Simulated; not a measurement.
# PaGe (ThGe-type): response to moved atoms and strain

Aim: move atoms of PaGe (ThGe-type) or strain its cell, and read the forces, the stress and the rise in energy. The start comes from a prototype table, not from a measured structure.

Computed with an electronic-structure code (DFT PBEsol, scalar-relativistic, plane waves, PAW, unless a step's input says otherwise).

1 further run of the same task is left out (set aside as unsound or not needed).

### Step 1. Starting point

It takes space group Fm-3m (No. 225, cubic). Conventional cell: a = 5.778 Å, b = 5.778 Å, c = 5.778 Å, α = 90.00°, β = 90.00°, γ = 90.00°. Pa (site symmetry m-3m) is surrounded by 6 Ge at 2.89 Å. Around Ge (site symmetry m-3m) lie 6 Pa at 2.89 Å.

As a file:

```
Pa Ge
1.0
     0.00000    2.88884    2.88884
     2.88884    0.00000    2.88884
     2.88884    2.88884    0.00000
Pa Ge
1 1
Direct
  0.50000 0.50000 0.50000
  0.00000 0.00000 0.00000
```

This cell comes from an earlier session at PBEsol: 24.109 Å³/atom at 0.00 GPa, on a 10×10×10 mesh.

The changes: atom 2 (Ge) moved 0.2 Å along x; strain e1 = +0.02, atoms carried along.

### Step 2. Atom 2 (Ge) moved 0.2 Å along x

input.yaml

```yaml
crystal:
  lattice:
    - [0.0, 2.8888411184, 2.8888411184]
    - [2.8888411184, 0.0, 2.8888411184]
    - [2.8888411184, 2.8888411184, 0.0]
  atoms:
    - { symbol: Pa, position: [0.5, 0.5, 0.5], spin: 0.05 }
    - { symbol: Ge, position: [-0.034615957, 0.034615957, 0.034615957] }
basis:
  ecutwfc: 420
  ecutrho_ratio: 4
kpoints:
  mp_grid: { grid: [10, 10, 10] }
hamiltonian:
  xc: pbesol
scf:
  occupations: { method: gaussian, width: 0.05 }
  lower_state_search: "off"
output:
  forces: true
  stress: true
  eigenvalues: true
  populations: true
  write_density: true
  write_potential: true
  elf: true
  volumetric_format: npy
magnetization:
  spin_polarized: true
checkpoint:
  read: start.run
  write: ck
  compress: false
  write_wavefunctions: false
  write_every: 100000
```

start.run holds the converged state of the cell before the atoms were moved.

On the command line:

```bash
dft run input.yaml --threads 4 --pin off --max-ram 4096MiB --backend cpu --events-out ev --progress --plain --runs-dir out
```

Log (excerpt; [...] marks lines left out):

```text
Warning: checkpoint.read: the run can stay near the saved state's solution: 1 site(s) moved relative to the saved geometry (max |Δs| = 3.462e-2 fractional); the SCF starts from the saved state under `checkpoint.density_extrapolation: transplant`, in force with no word given. A run without [...]
Warning: RAYON_NUM_THREADS=4 ignored (pool sized by the plan → 4); use --threads N
Pa: projections on atomic orbitals take those of the free atom [Xe 4f14 5d10] 5f2 6s2 6p6 6d1 7s2, of charge +0.00 (hamiltonian.pseudopotentials.projection_atoms); the dataset's partial waves leave at most 6.5e-5 of an orbital's norm unspanned inside its sphere
band count auto-derived: 23 (N_el = 27.0; filled up to band 14; 18 by the electrons, moments and atoms)
[...]
Pseudopotentials: kind: paw
Pseudopotential: Pa, paw, valence charge 13, recommended cutoff 420 eV (normal), Pa.paw
Pseudopotential: Ge, paw, valence charge 14, recommended cutoff 420 eV (normal), Ge.paw
Functional definition: PBEsol
[...]
Crystal: 2 atoms, lattice volume = 48.217 Å³
Basis set: ecut = 420 eV, 941 PW (Γ), exchange–correlation on 60×60×60 points (8 copies of the dense FFT grid, shifted against one another)
Bands: 23, of which v1, the nominal top of the filled ones, is band 14 counted from 1 (13 counted from 0)
Symmetry: 8 space group operations
Space group: I4mm (ITA 107), of the structure as read, at distance tolerance 3.6e-5 Å
Magnetic group: BNS 107.227 (UNI 887), of the structure as read, at distance tolerance 3.6e-5 Å
k-points: 102 of 1000 (time reversal used)
[...]
Starting moments: Σ|m| = 0.05 μB on 1 of 2 sites; this step starts from the density that it was given
[...]
SCF iter   1: F=—  HF=-17721.046853 eV  |F-HF|=—  |Δ(HF+E_count)|=         —  Δρ=6.25e-3 (↑6.25e-3 ↓6.25e-3)  dr2=1.08e-1  dr2_m=1.81e-13  M=0.000 μB ∫|m|=0.000 μB  β_m=0.30  ethr=3.95e-4  ⟨swp⟩=1.0  Hψ=26456  notcnv=0
[...]
spin=Collinear: Kerker preconditioning applied to the charge; magnetization (m = ρ↑ − ρ↓) channel mixes plain (no charge-response kernel on spin).
[...]
SCF iter   8: F=-17721.015612 eV  HF=-17721.015612 eV  |F-HF|=3.53e-10  |Δ(HF+E_count)|=   6.58e-9  Δρ=1.93e-6 (↑1.93e-6 ↓1.93e-6)  dr2=7.08e-9  dr2_m=2.08e-15  M=0.000 μB ∫|m|=0.000 μB  ethr=3.70e-10  ⟨swp⟩=7.5  Hψ=21194  notcnv=0
WARN: the starting moments were not kept: the SCF closed with an absolute magnetisation of 1.6e-7 μB, where they sum to 0.05 μB in size (1 site). That is at most 0.1 of that sum. Measured as dr2_m measures the in/out step, that magnetisation stands 6.4e-15 eV from none, at or under the [...]
SCF converged after 8 iterations
Magnetization: 0.0000 μB (13.5000 up, 13.5000 down)
Absolute magnetization: 0.0000 μB (∫|ρ↑−ρ↓|, with the PAW one-centre terms)
Spin contamination: 0.0000 ħ² per cell (⟨S²⟩ above its minimum at these occupations)
Per-site moments (μB) at R_I (Å): [(9.886156545321526e-8, 1.1091469613941478), (-6.905879539854355e-9, 1.1091469613941478)]
Free energy (F): -17721.015612 eV
[...]
E sigma→0 (E₀):  -17721.013679 eV
Entropy (-TS):   -0.003865 eV (-1.933 meV/atom)
Fermi energy:    13.993602 eV
[...]
--- Forces (eV/Å), atoms counted from 1 ---
  atom   1  Pa     1.78617356    -0.00000000     0.00000000
  atom   2  Ge    -1.78618015    -0.00000000     0.00000000
[...]
--- Stress (GPa, compression-positive) ---
        5.095662       0.000000       0.000000
        0.000000      -0.385532       0.000000
        0.000000       0.000000      -0.385532
  P = ⅓ Tr σ = 1.4415 GPa (14.415 kbar)
--- Band table (eV; the first three rows and the last of 204) ---
[... band rows left out ...]
[...]
--- Löwdin populations: 2 sites ---
  site symbol       q [e]    m [muB]
     0     Pa     13.0489     0.0000
     1     Ge     13.9196    -0.0000
  spilling = 0.001163 (of n_electrons = 27.000000)
```

It took 8.6 s on 4 threads of an Arm CPU, shared host; peak memory 0.55 GiB.

In short: volume 24.109 Å³/atom, pressure 1.44 GPa, no gap, no moment left.

Forces on the atoms, as numbers:

```tsv
atom	x (eV/Å)	y (eV/Å)	z (eV/Å)
Pa1	1.786	0.000	0.000
Ge2	-1.786	0.000	0.000
```

The maps below are laid out on this run's own conventional cell (a, b, c = 4.085, 4.085, 5.778 Å).

Density in a lattice plane of the grid's cell (edges 4.09 and 5.78 Å, at 0.000 of the third edge), which holds Pa and Ge.

Ten even steps from ' ' (0.08 e/Å³) to '@' (45.30 e/Å³):
```
..                              
                                
                                
                                
                                
                                
                                
                                
                                
                                
                                
                                
                                
                                
                                
                                
                                
::..                          ..
@@++..                      ..++
##==                          ==
```
Columns run along the first of these edges and rows up along the second, over one cell in 16 and 20 even steps from the bottom left corner. Atoms in the plane (fractional): Pa at (0.00, 0.50), Ge at (0.00, 0.03).

ELF in the same plane.

Values, 12 rows by 8 columns:
```
0.29 0.41 0.60 0.42 0.21 0.42 0.60 0.41
0.53 0.57 0.53 0.36 0.26 0.36 0.53 0.57
0.27 0.22 0.19 0.25 0.30 0.25 0.19 0.22
0.71 0.58 0.16 0.15 0.27 0.15 0.16 0.58
0.37 0.73 0.49 0.13 0.22 0.13 0.49 0.73
0.01 0.44 0.64 0.13 0.19 0.13 0.64 0.44
0.35 0.72 0.52 0.13 0.21 0.13 0.52 0.72
0.67 0.52 0.16 0.15 0.26 0.15 0.16 0.52
0.42 0.39 0.34 0.30 0.30 0.30 0.34 0.39
0.40 0.47 0.64 0.45 0.27 0.45 0.63 0.48
0.04 0.22 0.53 0.47 0.22 0.47 0.53 0.22
0.02 0.17 0.51 0.45 0.20 0.45 0.51 0.18
```
Columns run along the first of these edges and rows up along the second, over one cell in 8 and 12 even steps from the bottom left corner. Atoms in the plane (fractional): Pa at (0.00, 0.50), Ge at (0.00, 0.03).

Both are smooth fields of the valence electrons: close to the nuclei they are not physical.

Maxima of ELF outside the ion cores: 0.64 beside Ge, off the lines to its neighbours, 1.3 Å from Ge.

### Step 3. Strain e1 = +0.02, atoms carried along

input.yaml

```yaml
crystal:
  lattice:
    - [0.0, 2.8888411184, 2.8888411184]
    - [2.9466179408, 0.0, 2.8888411184]
    - [2.9466179408, 2.8888411184, 0.0]
  atoms:
    - { symbol: Pa, position: [0.5, 0.5, 0.5], spin: 0.05 }
    - { symbol: Ge, position: [0.0, 0.0, 0.0] }
basis:
  ecutwfc: 420
  ecutrho_ratio: 4
kpoints:
  mp_grid: { grid: [10, 10, 10] }
hamiltonian:
  xc: pbesol
scf:
  occupations: { method: gaussian, width: 0.05 }
output:
  forces: true
  stress: true
  eigenvalues: true
  populations: true
magnetization:
  spin_polarized: true
```

On the command line:

```bash
dft run input.yaml --threads 4 --pin off --max-ram 4096MiB --backend cpu --events-out ev --progress --plain --runs-dir out
```

Log (excerpt; [...] marks lines left out):

```text
Warning: where an SCF of this run starts from atoms to list the orders of its open shells, Pa (site 0, from 0) starts with 1.24 μB on its 5f shell, in the place of the 0.05 μB that the deck gives it: an open f shell starts with all that it can hold by Hund's first rule. To start from [...]
Warning: RAYON_NUM_THREADS=4 ignored (pool sized by the plan → 4); use --threads N
Pa: projections on atomic orbitals take those of the free atom [Xe 4f14 5d10] 5f2 6s2 6p6 6d1 7s2, of charge +0.00 (hamiltonian.pseudopotentials.projection_atoms); the dataset's partial waves leave at most 6.5e-5 of an orbital's norm unspanned inside its sphere
band count auto-derived: 23 (N_el = 27.0; filled up to band 14; 18 by the electrons, moments and atoms)
[...]
[... 4 set-up lines as earlier in the session ...]
[...]
Crystal: 2 atoms, lattice volume = 49.181 Å³
Basis set: ecut = 420 eV, 941 PW (Γ), exchange–correlation on 60×60×60 points (8 copies of the dense FFT grid, shifted against one another)
[...]
WARN: the starting moments were not kept: the SCF closed with an absolute magnetisation of 2.4e-7 μB, where they sum to 0.05 μB in size (1 site). That is at most 0.1 of that sum. Measured as dr2_m measures the in/out step, that magnetisation stands 2.1e-14 eV from none, at or under the [...]
SCF converged after 11 iterations
Magnetization: -0.0000 μB (13.5000 up, 13.5000 down)
Absolute magnetization: 0.0000 μB (∫|ρ↑−ρ↓|, with the PAW one-centre terms)
Spin contamination: 0.0000 ħ² per cell (⟨S²⟩ above its minimum at these occupations)
Per-site moments (μB) at R_I (Å): [(-1.7332756740094606e-7, 1.19164696134), (1.8766442131795838e-8, 1.19164696134)]
Free energy (F): -17721.170988 eV
[...]
E sigma→0 (E₀):  -17721.169305 eV
Entropy (-TS):   -0.003366 eV (-1.683 meV/atom)
Fermi energy:    13.651490 eV
[...]
--- Forces (eV/Å), atoms counted from 1 ---
  atom   1  Pa     0.00000000     0.00000000     0.00000000
  atom   2  Ge     0.00000000     0.00000000    -0.00000000
[...]
--- Stress (GPa, compression-positive) ---
       -5.437020       0.000000       0.000000
        0.000000      -0.412720       0.000000
        0.000000       0.000000      -0.412720
  P = ⅓ Tr σ = -2.0875 GPa (-20.875 kbar)
--- Band table (eV; the first three rows and the last of 204) ---
[... band rows left out ...]
[...]
--- Löwdin populations: 2 sites ---
  site symbol       q [e]    m [muB]
     0     Pa     13.0162    -0.0000
     1     Ge     13.9532     0.0000
  spilling = 0.001134 (of n_electrons = 27.000000)
```

Run time: 8 s. Hardware: 4 threads of an Arm CPU, shared host; peak memory 0.55 GiB.

Result: volume 24.591 Å³/atom, pressure -2.09 GPa, no gap, no moment left.

### Step 4. Results

| change | change of free energy (meV/atom) | largest force (eV/Å) | largest change of stress (GPa) |
| --- | --- | --- | --- |
| atom 2 (Ge) moved 0.2 Å along x | 86.20 | 1.786 | 5.10 |
| strain e1 = +0.02, atoms carried along | 8.51 | 0.000 | 5.44 |

Moving atom 2 by 0.20 Å meets a restoring force of 1.786 eV/Å along the move, a force constant of about 8.9 eV/Å². The strain e1 = +0.02 changes that stress component by -5.44 GPa (compression positive), a ratio of 272 GPa; that is a secant over a finite strain with the atoms carried along, not the elastic constant. No change lowers the energy by more than 0.5 meV/atom; other distortions weren't tried. Spin–orbit coupling is left out, though the cell holds Pa; in elements this heavy it can shift levels and gaps by tenths of an eV. A run loses the moments it was seeded with; other starts can end magnetic.
